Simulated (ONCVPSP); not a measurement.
# Probing ONCVPSP with odd inputs (Pa, ONCV)

Aim: generate and test a potential, then make single odd or senseless changes to its input and see how the program answers each.

Method: ONCVPSP 4.0.1, PBE, scalar-relativistic.

10 further runs of the same task are left out: 8 that didn't finish, 2 set aside as unsound or not needed.

## (1) The atom and the settings

Typed settings, in words:

```
element                 : protactinium (Pa, Z = 91)
type                    : optimised norm-conserving Vanderbilt (ONCV)
frozen core             : [Xe] 4f14 5d10
valence charge          : 13
reference configuration : 5f2 6s2 6p6 6d1 7s1.75 7p0.25
partial waves           : 6s+7s: rc 2.20 bohr, ncon 4, nbas 9, qcut 4.2 1/bohr, 2 projectors; 6p+7p: rc 2.55 bohr, ncon 4, nbas 8, qcut 6.5 1/bohr, 2 projectors; 6d: rc 3.65 bohr, ncon 4, nbas 8, qcut 3.6 1/bohr, 2 projectors, debl 3.4 Ha; 5f: rc 1.45 bohr, ncon 3, nbas 7, qcut 7.6 1/bohr, 2 projectors, debl 1.7 Ha
local potential         : polynomial inside 1.25 bohr (lpopt 5, dvloc0 6 Ha)
core correction         : Teter function, fcfact 4.25, rcfact 1.4
```

The nodes and maxima of the atom's own shells, from an earlier all-electron run, set the scale for the radii.

All-electron outer shells of the reference configuration (PBE, scalar-relativistic, ld1.x):

```tsv
shell	level (eV)	outermost node (bohr)	outermost maximum (bohr)
5p	-197.26	0.41	0.71
5d	-93.45	0.43	0.82
6s	-46.03	0.80	1.39
6p	-22.75	0.91	1.65
7s	-4.38	1.79	3.54
5f	-2.69	0.45	1.11
6d	-2.64	1.10	2.46
7p	-1.34	2.27	5.02
```

## (2) The input that generates

Pa.dat

```
# ATOM AND REFERENCE CONFIGURATION
# atsym  z   nc   nv     iexc    psfile
  Pa 91.00   13    6        4      upf
#
#   n    l    f
    1    0    2.00
    2    0    2.00
    2    1    6.00
    3    0    2.00
    3    1    6.00
    3    2   10.00
    4    0    2.00
    4    1    6.00
    4    2   10.00
    4    3   14.00
    5    0    2.00
    5    1    6.00
    5    2   10.00
    5    3    2.00
    6    0    2.00
    6    1    6.00
    6    2    1.00
    7    0    1.75
    7    1    0.25
#
# PSEUDOPOTENTIAL AND OPTIMIZATION
# lmax
    3
#
#   l,   rc,      ep,       ncon, nbas, qcut
    0    2.20    0.00    4    9    4.20
    1    2.55    0.00    4    8    6.50
    2    3.65    0.00    4    8    3.60
    3    1.45    0.00    3    7    7.60
#
# LOCAL POTENTIAL
# lloc, lpopt,  rc(5),   dvloc0
    4    5    1.25    6.00
#
# VANDERBILT-KLEINMAN-BYLANDER PROJECTORs
# l, nproj, debl
    0    2    1.90
    1    2    2.50
    2    2    3.40
    3    2    1.70
#
# MODEL CORE CHARGE
# icmod, fcfact, rcfact
    3    4.25    1.40
#
# LOG DERIVATIVE ANALYSIS
# epsh1, epsh2, depsh
   -3.00    5.00    0.02
#
# OUTPUT GRID
# rlmax, drl
    6.00    0.01
#
# TEST CONFIGURATIONS
# ncnf
    4
# nvcnf
#   n    l    f
    6
    5    3    2.00
    6    0    2.00
    6    1    6.00
    6    2    1.00
    7    0    2.00
    7    1    0.00
#
    6
    5    3    2.00
    6    0    2.00
    6    1    6.00
    6    2    1.00
    7    0    1.00
    7    1    0.00
#
    6
    5    3    2.00
    6    0    2.00
    6    1    6.00
    6    2    1.00
    7    0    0.00
    7    1    0.00
#
    6
    5    3    2.00
    6    0    2.00
    6    1    6.00
    6    2    1.00
    7    0    0.00
    7    1    1.00
#
```

Launch:

```bash
$ oncvpsp.x < Pa.dat > Pa.out
```

Output in Pa.out (without the consistency checks and plot data):

```text
ONCVPSP  (Optimized Norm-Conservinng Vanderbilt PSeudopotential)
scalar-relativistic version 4.0.1

#   n    l    f        energy (Ha)
    1    0    2.00    -4.1546981E+03
    2    0    2.00    -7.7356720E+02
    2    1    6.00    -6.4462051E+02
    3    0    2.00    -1.9455955E+02
    3    1    6.00    -1.5868214E+02
    3    2   10.00    -1.2713989E+02
    4    0    2.00    -4.9212551E+01
    4    1    6.00    -3.7494278E+01
    4    2   10.00    -2.5554544E+01
    4    3   14.00    -1.2833765E+01
    5    0    2.00    -1.0840975E+01
    5    1    6.00    -7.2493816E+00
    5    2   10.00    -3.4343933E+00
    5    3    2.00    -9.8867678E-02
    6    0    2.00    -1.6914528E+00
    6    1    6.00    -8.3600666E-01
    6    2    1.00    -9.6907045E-02
    7    0    1.75    -1.6098794E-01
    7    1    0.25    -4.9140095E-02

Reference configufation results
  iterations    27
  all-electron total energy (Ha)   -2.72058844D+04

Begin loop to  construct optimized pseudo wave functions
and semi-local pseudopoentials for all angular momenta

Calculating optimized projector #   1

 for l=   0

    Fraction of norm inside rc  0.916770
    Optimizing pswf for qcut=   4.19 a_B^-1,  ecut=   8.80 Ha
    Residual kinetic energy error=  4.78D-04 Ha

    Energy error per electron        Cutoff
         Ha          eV             Ha
         0.01000     0.27211        5.89
         0.00100     0.02721        8.03
         0.00010     0.00272       31.60
         0.00001     0.00027       50.95

Calculating optimized projector #   2

 for l=   0

    Fraction of norm inside rc  0.057425
    Optimizing pswf for qcut=   4.19 a_B^-1,  ecut=   8.80 Ha
    Residual kinetic energy error=  2.95D-04 Ha

    Energy error per electron        Cutoff
         Ha          eV             Ha
         0.01000     0.27211        4.60
         0.00100     0.02721        7.59
         0.00010     0.00272       13.13
         0.00001     0.00027       38.49

Calculating optimized projector #   1

 for l=   1

    Fraction of norm inside rc  0.870466
    Optimizing pswf for qcut=   6.51 a_B^-1,  ecut=  21.16 Ha
    Residual kinetic energy error=  1.47D-08 Ha

    Energy error per electron        Cutoff
         Ha          eV             Ha
         0.01000     0.27211        7.74
         0.00100     0.02721       11.32
         0.00010     0.00272       13.96
         0.00001     0.00027       16.03

Calculating optimized projector #   2

 for l=   1

    Fraction of norm inside rc  0.031368
    Optimizing pswf for qcut=   6.51 a_B^-1,  ecut=  21.16 Ha
    Residual kinetic energy error=  1.99D-09 Ha

    Energy error per electron        Cutoff
         Ha          eV             Ha
         0.01000     0.27211        2.42
         0.00100     0.02721        8.32
         0.00010     0.00272       12.05
         0.00001     0.00027       14.81

   Wellstate for l =  2  n = 10
     eigenvalue =   3.3031
     asymptotic potential =   3.8031
     half-point radius =  5.8123

Calculating optimized projector #   1

 for l=   2

    Fraction of norm inside rc  0.674905
    Optimizing pswf for qcut=   3.60 a_B^-1,  ecut=   6.46 Ha
    Residual kinetic energy error=  2.65D-06 Ha

    Energy error per electron        Cutoff
         Ha          eV             Ha
         0.01000     0.27211        3.14
         0.00100     0.02721        4.30
         0.00010     0.00272        5.16
         0.00001     0.00027        5.99

Calculating optimized projector #   2

 for l=   2

    Fraction of norm inside rc  0.212109
    Optimizing pswf for qcut=   3.60 a_B^-1,  ecut=   6.46 Ha
    Residual kinetic energy error=  3.53D-04 Ha

    Energy error per electron        Cutoff
         Ha          eV             Ha
         0.01000     0.27211        5.37
         0.00100     0.02721        6.03
         0.00010     0.00272       10.02
         0.00001     0.00027       16.46

   Wellstate for l =  3  n =  6
     eigenvalue =   1.6011
     asymptotic potential =   2.1011
     half-point radius =  2.7727

Calculating optimized projector #   1

 for l=   3

    Fraction of norm inside rc  0.520883
    Optimizing pswf for qcut=   7.59 a_B^-1,  ecut=  28.79 Ha
    Residual kinetic energy error=  7.42D-03 Ha

    Energy error per electron        Cutoff
         Ha          eV             Ha
         0.01000     0.27211       27.84
         0.00100     0.02721       92.97
         0.00010     0.00272      150.60

Calculating optimized projector #   2

 for l=   3

    Fraction of norm inside rc  0.177991
    Optimizing pswf for qcut=   7.59 a_B^-1,  ecut=  28.79 Ha
    Residual kinetic energy error=  1.20D-02 Ha

    Energy error per electron        Cutoff
         Ha          eV             Ha
         0.01000     0.27211       29.26
         0.00100     0.02721       48.74
         0.00010     0.00272      102.80
         0.00001     0.00027      186.69

Construct Vanderbilt / Kleinmman-Bylander projectors

B matrix Hermiticity error, ll=   0
   1   2    1.4464E-04

  Orthonormal projector coefficients  9.0600E+00  1.4506E+00

B matrix Hermiticity error, ll=   1
   1   2    3.8267E-05

  Orthonormal projector coefficients  6.8011E+00  8.2110E-01

B matrix Hermiticity error, ll=   2
   1   2   -1.3997E-04

  Orthonormal projector coefficients  4.9124E+00  6.4554E-01

B matrix Hermiticity error, ll=   3
   1   2    3.5587E-04

  Orthonormal projector coefficients -6.5994E+00 -3.1773E+00

Model core correction analysis
  based on d2Exc/dn_idn_j

d2excae - all-electron derivatives

   -1.445295D-02   -1.609029D-02   -1.336708D-02   -6.238418D-03
   -3.485815D-03   -1.285568D-03
   -1.609002D-02   -2.344775D-02   -1.868594D-02   -4.995395D-03
   -1.534227D-03   -7.894227D-04
   -1.336676D-02   -1.868588D-02   -2.048459D-02   -9.855120D-03
   -3.199606D-03   -8.399501D-04
   -6.238079D-03   -4.995222D-03   -9.854955D-03   -1.653818D-02
   -1.598875D-02   -9.020001D-03
   -3.485084D-03   -1.533944D-03   -3.198736D-03   -1.598617D-02
   -2.250182D-02   -1.639315D-02
   -1.284681D-03   -7.894062D-04   -8.394879D-04   -9.010219D-03
   -1.638601D-02   -2.564488D-02

d2excps - pseudofunction derivatives with no core correction

   -3.104886D-02   -2.840786D-02   -1.974456D-02   -7.220722D-03
   -4.626317D-03   -1.727931D-03
   -2.840705D-02   -3.380090D-02   -2.155915D-02   -5.835847D-03
   -2.755106D-03   -1.000599D-03
   -1.974536D-02   -2.155970D-02   -2.195001D-02   -1.022240D-02
   -3.527335D-03   -9.618356D-04
   -7.220533D-03   -5.835752D-03   -1.022223D-02   -1.659396D-02
   -1.610437D-02   -9.054987D-03
   -4.625788D-03   -2.755289D-03   -3.526448D-03   -1.610180D-02
   -2.265639D-02   -1.641776D-02
   -1.727127D-03   -1.000638D-03   -9.613812D-04   -9.045208D-03
   -1.641062D-02   -2.565543D-02

rms 2nd derivative error    4.702374E-03

rmatch, rhocmatch    1.2804    3.8680

Teter function model core charge with specified parameters

d2excps - pseudofunction derivatives with core correction

   -1.898975D-02   -1.839795D-02   -1.470185D-02   -6.562314D-03
   -3.770848D-03   -1.391578D-03
   -1.839797D-02   -2.033978D-02   -1.667333D-02   -5.220137D-03
   -1.530150D-03   -6.838622D-04
   -1.470169D-02   -1.667318D-02   -1.894548D-02   -9.774452D-03
   -3.224026D-03   -7.814632D-04
   -6.562010D-03   -5.219968D-03   -9.774296D-03   -1.646093D-02
   -1.603743D-02   -9.031061D-03
   -3.770136D-03   -1.529864D-03   -3.223154D-03   -1.603483D-02
   -2.249142D-02   -1.639365D-02
   -1.390700D-03   -6.838324D-04   -7.809973D-04   -9.021284D-03
   -1.638650D-02   -2.564262D-02

rms 2nd derivative error    1.241397E-03

Pseudoatom total energy  -43.507564

Diagnostic tests using Vanderbilt-Kleinman-Bylander pseudopotentials
  1 or more projectors used as specified by nproj input data

   l    rcore       rmatch      e in        delta e   norm test  slope test

   0   2.2068511   2.2738558  -1.6914528  -0.0000030   0.9999996   0.9999967
   0   2.2068511   2.2738558  -0.1609879   0.0000022   1.0000321   1.0000264

   1   2.5628462   2.6406598  -0.8360067  -0.0000008   1.0000867   1.0000905
   1   2.5628462   2.6406598  -0.0491401   0.0000007   1.0000264   1.0000240

   2   3.6694535   3.7808660  -0.0969070  -0.0000001   1.0000139   1.0000161
   2   3.6694535   3.7808660   3.3030930   0.0000476   1.0001452   1.0001452

   3   1.4518253   1.4959059  -0.0988677  -0.0002624   0.9999893   0.9989718
   3   1.4518253   1.4959059   1.6011323  -0.0000594   1.0003257   1.0003257

 Testing for bound ghosts
   n   l    E NL Schr. Eq   E Basis Diag.   E Cutoff

   1   0       -1.691456       -1.691444     71.98
       0                       -1.418961     71.98  WARNING - GHOST(-)
   2   0       -0.160986       -0.131289     71.98

   2   1       -0.836007       -0.835983     46.27
   3   1       -0.049139        0.000167     46.27

   3   2       -0.096907       -0.096612     25.59

   4   3       -0.099130       -0.088087    140.20

 Testing for highly-localized positive-energy ghosts
       l    <radius>/rc     E Basis Diag.   E Cutoff

       1        0.388535        2.569319     46.27  WARNING - GHOST(+)

       2        0.866381        5.222836     25.59  WARNING - GHOST(+)

Test configuration 0

   n   l     f        eae           eps        diff
   1   0  2.0000-4154.69813633
   2   0  2.0000 -773.56719953
   2   1  6.0000 -644.62050793
   3   0  2.0000 -194.55955484
   3   1  6.0000 -158.68214380
   3   2 10.0000 -127.13989008
   4   0  2.0000  -49.21255085
   4   1  6.0000  -37.49427756
   4   2 10.0000  -25.55454364
   4   3 14.0000  -12.83376501
   5   0  2.0000  -10.84097515
   5   1  6.0000   -7.24938157
   5   2 10.0000   -3.43439330
   5   3  2.0000   -0.09886768   -0.09913012   -2.62D-04
   6   0  2.0000   -1.69145280   -1.69145582   -3.02D-06
   6   1  6.0000   -0.83600666   -0.83600748   -8.20D-07
   6   2  1.0000   -0.09690705   -0.09690712   -7.21D-08
   7   0  1.7500   -0.16098794   -0.16098573    2.21D-06
   7   1  0.2500   -0.04914009   -0.04913936    7.37D-07

    Total energies and differences
      AE_ref= -2.72058844D+04  AE_tst= -2.72058844D+04  dif=  0.00D+00
      PS_ref= -4.35075637D+01  PS_tst= -4.35075637D+01  dif= -2.13D-14
      PSP excitation error=  2.13D-14

Test configuration 1

   n   l     f        eae           eps        diff
   1   0  2.0000-4154.68530992
   2   0  2.0000 -773.55449101
   2   1  6.0000 -644.60780147
   3   0  2.0000 -194.54688727
   3   1  6.0000 -158.66947650
   3   2 10.0000 -127.12722405
   4   0  2.0000  -49.19985823
   4   1  6.0000  -37.48158467
   4   2 10.0000  -25.54185322
   4   3 14.0000  -12.82108057
   5   0  2.0000  -10.82828321
   5   1  6.0000   -7.23668636
   5   2 10.0000   -3.42168886
   5   3  2.0000   -0.08632579   -0.08650843   -1.83D-04
   6   0  2.0000   -1.67849623   -1.67842782    6.84D-05
   6   1  6.0000   -0.82314797   -0.82319174   -4.38D-05
   6   2  1.0000   -0.08694001   -0.08696542   -2.54D-05
   7   0  2.0000   -0.15294154   -0.15292870    1.28D-05

    Total energies and differences
      AE_ref= -2.72058844D+04  AE_tst= -2.72059121D+04  dif= -2.77D-02
      PS_ref= -4.35075637D+01  PS_tst= -4.35352987D+01  dif= -2.77D-02
      PSP excitation error=  1.16D-05

Test configuration 2

   n   l     f        eae           eps        diff
   1   0  2.0000-4154.90484182
   2   0  2.0000 -773.77307623
   2   1  6.0000 -644.82640850
   3   0  2.0000 -194.76509858
   3   1  6.0000 -158.88768961
   3   2 10.0000 -127.34542134
   4   0  2.0000  -49.41815197
   4   1  6.0000  -37.69987797
   4   2 10.0000  -25.76012630
   4   3 14.0000  -13.03931303
   5   0  2.0000  -11.04646966
   5   1  6.0000   -7.45489924
   5   2 10.0000   -3.63992666
   5   3  2.0000   -0.30351934   -0.30413541   -6.16D-04
   6   0  2.0000   -1.89764800   -1.89802072   -3.73D-04
   6   1  6.0000   -1.04214808   -1.04209339    5.47D-05
   6   2  1.0000   -0.28714305   -0.28705126    9.18D-05
   7   0  1.0000   -0.33524932   -0.33530274   -5.34D-05

    Total energies and differences
      AE_ref= -2.72058844D+04  AE_tst= -2.72056700D+04  dif=  2.14D-01
      PS_ref= -4.35075637D+01  PS_tst= -4.32930218D+01  dif=  2.15D-01
      PSP excitation error= -1.36D-04

Test configuration 3

   n   l     f        eae           eps        diff
   1   0  2.0000-4155.16060262
   2   0  2.0000 -774.02761036
   2   1  6.0000 -645.08096444
   3   0  2.0000 -195.01908054
   3   1  6.0000 -159.14167013
   3   2 10.0000 -127.59939485
   4   0  2.0000  -49.67216155
   4   1  6.0000  -37.95387320
   4   2 10.0000  -26.01408743
   4   3 14.0000  -13.29321723
   5   0  2.0000  -11.30010344
   5   1  6.0000   -7.70848227
   5   2 10.0000   -3.89339336
   5   3  2.0000   -0.55399868   -0.55530840   -1.31D-03
   6   0  2.0000   -2.15114601   -2.15226109   -1.12D-03
   6   1  6.0000   -1.29344653   -1.29333550    1.11D-04
   6   2  1.0000   -0.51443198   -0.51419241    2.40D-04

    Total energies and differences
      AE_ref= -2.72058844D+04  AE_tst= -2.72052355D+04  dif=  6.49D-01
      PS_ref= -4.35075637D+01  PS_tst= -4.28581258D+01  dif=  6.49D-01
      PSP excitation error= -4.73D-04

Test configuration 4

   n   l     f        eae           eps        diff
   1   0  2.0000-4154.95304543
   2   0  2.0000 -773.82088770
   2   1  6.0000 -644.87419312
   3   0  2.0000 -194.81280510
   3   1  6.0000 -158.93539209
   3   2 10.0000 -127.39312309
   4   0  2.0000  -49.46595890
   4   1  6.0000  -37.74768067
   4   2 10.0000  -25.80791749
   4   3 14.0000  -13.08708344
   5   0  2.0000  -11.09422157
   5   1  6.0000   -7.50261963
   5   2 10.0000   -3.68761086
   5   3  2.0000   -0.34991121   -0.35101637   -1.11D-03
   6   0  2.0000   -1.94595131   -1.94678816   -8.37D-04
   6   1  6.0000   -1.08910938   -1.08891801    1.91D-04
   6   2  1.0000   -0.32292817   -0.32274773    1.80D-04
   7   1  1.0000   -0.21961547   -0.21962825   -1.28D-05

    Total energies and differences
      AE_ref= -2.72058844D+04  AE_tst= -2.72055278D+04  dif=  3.57D-01
      PS_ref= -4.35075637D+01  PS_tst= -4.31506082D+01  dif=  3.57D-01
      PSP excitation error= -2.92D-04
```

Wall time 9.8 s (1 thread, shared host).

Partial waves on a coarse radial grid (AE all-electron, PS pseudo):

```tsv
r (bohr)	6p AE	6p PS
0.182	0.0533	0.0128
0.365	0.1129	0.0554
0.548	-0.4148	0.1362
0.730	-0.3658	0.2579
0.912	0.0135	0.4111
1.095	0.4060	0.5739
1.277	0.6805	0.7151
1.460	0.8271	0.8111
1.642	0.8707	0.8490
1.825	0.8456	0.8324
2.007	0.7803	0.7751
2.190	0.6951	0.6939
2.372	0.6047	0.6045
2.555	0.5163	0.5163
2.738	0.4351	0.4350
2.920	0.3634	0.3633
3.102	0.3012	0.3012
3.285	0.2479	0.2479
3.468	0.2032	0.2031
3.650	0.1660	0.1660
3.832	0.1352	0.1352
4.015	0.1097	0.1097
4.198	0.0888	0.0888
4.380	0.0718	0.0718
4.562	0.0579	0.0579
4.745	0.0466	0.0466
```

Densities times 4π (e/bohr³); a dash where the program caps the true core:

```tsv
r (bohr)	pseudo valence	true core	model core
0.182	1.121	–	15.91
0.548	2.074	–	12.2
0.912	4.083	–	7.094
1.277	3.782	3.949	3.014
1.642	2.559	0.4601	0.8757
2.007	1.327	0.05276	0.1496
2.372	0.6104	0.006119	0.009401
2.738	0.2953	0.0007169	4.255e-05
3.102	0.162	8.651e-05	0.0002857
3.468	0.09948	1.053e-05	1.225e-05
3.832	0.06588	1.351e-06	1.382e-05
4.198	0.04497	2e-07	6.057e-06
4.562	0.03105	0	2.789e-07
```

## (3) The configuration tests of the same run

The tests as a table, with energies relative to 5f2 6s2 6p6 6d1 7s1.75 7p0.25.

```csv
valence configuration,charge,ΔE all-electron (eV),error AE − PS (meV)
5f2 6s2 6p6 6d1 7s2 7p0,0,-0.754,+0.3
5f2 6s2 6p6 6d1 7s1 7p0,+1,5.834,-3.7
5f2 6s2 6p6 6d1 7s0 7p0,+2,17.659,-13
5f2 6s2 6p6 6d1 7s0 7p1,+1,9.705,-7.9
```

## (4) Does it scatter like the atom?

Taken from the files of the generation run. The phase is arctan(r·R′/R) of the radial function R, unwrapped, with energies in Ha. A pole is an energy at which the radial function vanishes at the test radius. The pseudo phase is shifted by a multiple of π to meet the all-electron one at the reference energy. Levels narrower than the energy grid can be missing from the poles. The last column is the largest difference on the grid between −0.5 and +0.5 Ha.

| channel | radius (bohr) | reference (Ha) | poles AE | poles PS | window around the reference with phases within 0.05 rad (Ha) | largest difference near zero (rad) |
| --- | --- | --- | --- | --- | --- | --- |
| s | 2.23 | -0.16 | -1.30, 4.53 | -1.42, -1.30, 4.39 | above -1.4 | 0.000 |
| p | 2.59 | -0.05 | -0.48, 3.73 | -0.48, 2.53, 3.88 | below 2.4 | 0.000 |
| d | 3.71 | -0.10 | 0.13, 1.94, 4.78 | 0.13, 1.93, 4.61 | below 4.9 | 0.001 |
| f | 1.47 | -0.10 | 1.71 | 1.71 | the whole range | 0.001 |

Phases (rad) along the scan:

```tsv
E (Ha)	d AE	d PS	p AE	p PS
-2.98	1.444	1.444	1.346	1.346
-2.54	1.432	1.432	1.309	1.309
-2.10	1.415	1.415	1.245	1.245
-1.66	1.391	1.391	1.096	1.096
-1.22	1.349	1.349	0.283	0.283
-0.78	1.260	1.260	-1.356	-1.356
-0.34	0.765	0.765	-1.627	-1.627
0.10	-1.542	-1.542	-1.770	-1.770
0.54	-1.986	-1.991	-1.964	-1.964
0.98	-4.197	-4.211	-2.537	-2.543
1.42	-4.591	-4.594	-3.923	-3.941
1.86	-4.698	-4.700	-4.389	-4.405
2.30	-4.779	-4.781	-4.540	-4.571
2.74	-4.924	-4.927	-4.616	-7.689
3.18	-6.647	-6.650	-4.666	-7.789
3.62	-7.672	-7.673	-4.704	-7.833
4.06	-7.781	-7.785	-4.738	-7.868
4.50	-7.830	-7.841	-4.774	-7.902
4.94	-7.867	-7.918	-4.818	-7.942
```

## (5) Convergence and ghost test

Read off the output, the cutoffs (Ha) at which the residual kinetic energy of the hardest occupied pseudo-wave falls to 1 and 0.1 mHa per electron: 93 Ha and 151 Ha.

The program's own ghost test: GHOST(-) flagged for s at -38.6 eV; GHOST(+) flagged for p at 69.9 eV, d at 142.1 eV.

Cutoff (Ha) at which the first wave of each channel reaches a given error (Ha per electron):

```tsv
error	s	p	d	f
1.0e-02	5.9	7.7	3.1	27.8
3.2e-03	7.0	9.7	3.7	42.1
1.0e-03	8.0	11.3	4.3	93.0
3.2e-04	11.1	12.8	4.8	109.7
1.0e-04	31.6	14.0	5.2	150.6
```

(Part 1 of 2 ends here.)
